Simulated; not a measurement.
# AlH5SeSi: atomisation energy, by script

How much energy holds AlH5SeSi together? The task is an atomisation energy, for AlH5SeSi. SMILES: [AlH2][Se][SiH3].

All numbers are computed with an electronic-structure code, driven from Python. Level of theory: PBE/def2-SVPD.

### 1 The structure

Bond lengths: Al1–Se2 2.342 Å, Se2–Si3 2.266 Å, Al1–H4 1.579 Å, Al1–H5 1.604 Å, Si3–H6 1.477 Å, Si3–H7 1.425 Å, Si3–H8 1.527 Å. Angles: Al1–Se2–Si3 89.9°, Se2–Al1–H4 121.4°, Se2–Al1–H5 122.8°, H4–Al1–H5 115.8°, Se2–Si3–H6 109.6°, Se2–Si3–H7 111.9°, Se2–Si3–H8 109.1°, H6–Si3–H7 109.5°, H6–Si3–H8 106.5°, H7–Si3–H8 110.1°.

The script holds or builds the structure itself.

### 2 The script

tae_alh5sesi.py reads:

```python
from collections import Counter

import dft as az
from ase import Atoms


def total_energy(molecule, charge=0, unpaired=0):
    calc = (
        molecule.calculation()
        .basis(gaussian="def2-SVPD")
        .functional("pbe")
    )
    if charge:
        calc = calc.charge(charge)
    if unpaired:
        calc = calc.spin("collinear", total=unpaired)
    return calc.run().report["free_energy_ev"]


def main() -> None:
    atoms = Atoms(["Al", "Se", "Si", "H", "H", "H", "H", "H"], positions=[
        (-0.5908, 1.0003, -1.4064),
        (0.295, -1.1618, -1.2414),
        (0.4764, -0.9107, 1.0032),
        (-2.1415, 1.265, -1.2759),
        (0.322, 2.298, -1.6411),
        (1.0945, -2.118, 1.5877),
        (-0.7884, -0.6786, 1.6168),
        (1.425, 0.2488, 1.3013),
    ])
    mol = az.Crystal.molecule_from_ase(atoms)

    unpaired = {"Al": 1, "Se": 2, "Si": 2, "H": 1}
    counts = Counter(site.symbol for site in mol.cartesian_sites)
    atom_energy = {s: total_energy(az.Crystal.molecule().atom(s, (0, 0, 0)), 0, unpaired[s]) for s in counts}
    whole = total_energy(mol, 0, 0)
    for s, e in atom_energy.items():
        print(f"{s:2s} x{counts[s]}  {e:14.5f} eV")
    print(f"AlH5SeSi: {whole:.5f} eV")
    split = sum(counts[s] * e for s, e in atom_energy.items()) - whole
    print(f"atomisation energy (no zero-point term): {23.060548 * split:.1f} kcal/mol, {split / sum(counts.values()):.3f} eV an atom")


if __name__ == "__main__":
    main()
```

### 3 Running it

On the command line:

```sh
$ python tae_alh5sesi.py
```

Standard output:

```text
Al x1     -6589.03081 eV
Se x1    -65330.01921 eV
Si x1     -7867.49492 eV
H  x5       -13.56840 eV
AlH5SeSi: -79876.00909 eV
atomisation energy (no zero-point term): 498.6 kcal/mol, 2.703 eV an atom
```

It took 7 s on 1 thread of Arm Neoverse V2, shared host; peak memory 0.24 GiB.

Lines on the test bed's own set-up are left out of the output.

### 4 What each run gave

From the records of these 5 runs:

| run | system | unpaired or total moment | energy (eV) | <S²> | SCF cycles | CPU time (s) |
| --- | --- | --- | --- | --- | --- | --- |
| 1 | Al | 1 | -6589.0308 | 0.75 | 27 | 0.47 |
| 2 | Se | 2 | -65330.0192 | 2.00 | 23 | 0.8 |
| 3 | Si | 2 | -7867.4949 | 2.00 | 34 | 0.52 |
| 4 | H | 1 | -13.5684 | 0.75 | 6 | 0.04 |
| 5 | AlH5SeSi | not set | -79876.0091 | 0.00 | 15 | 4.7 |

Totals carry meaning only in balanced differences at one level of theory.

### 5 Summary of results

| quantity | value |
| --- | --- |
| atomisation energy, no zero point | 498.6 kcal/mol |
| runs compared | 5 |

In words: Zero-point motion and spin-orbit terms of the atoms are left out, and both would lower it. 498.6 kcal/mol from the electronic energies, without the zero-point term. The geometry is a force-field or estimated start, not a minimum of this method, and the basis set is short of its limit. All parts are taken at fixed geometry, without zero-point energy. The spin-orbit lowering of heavy atoms is left out.
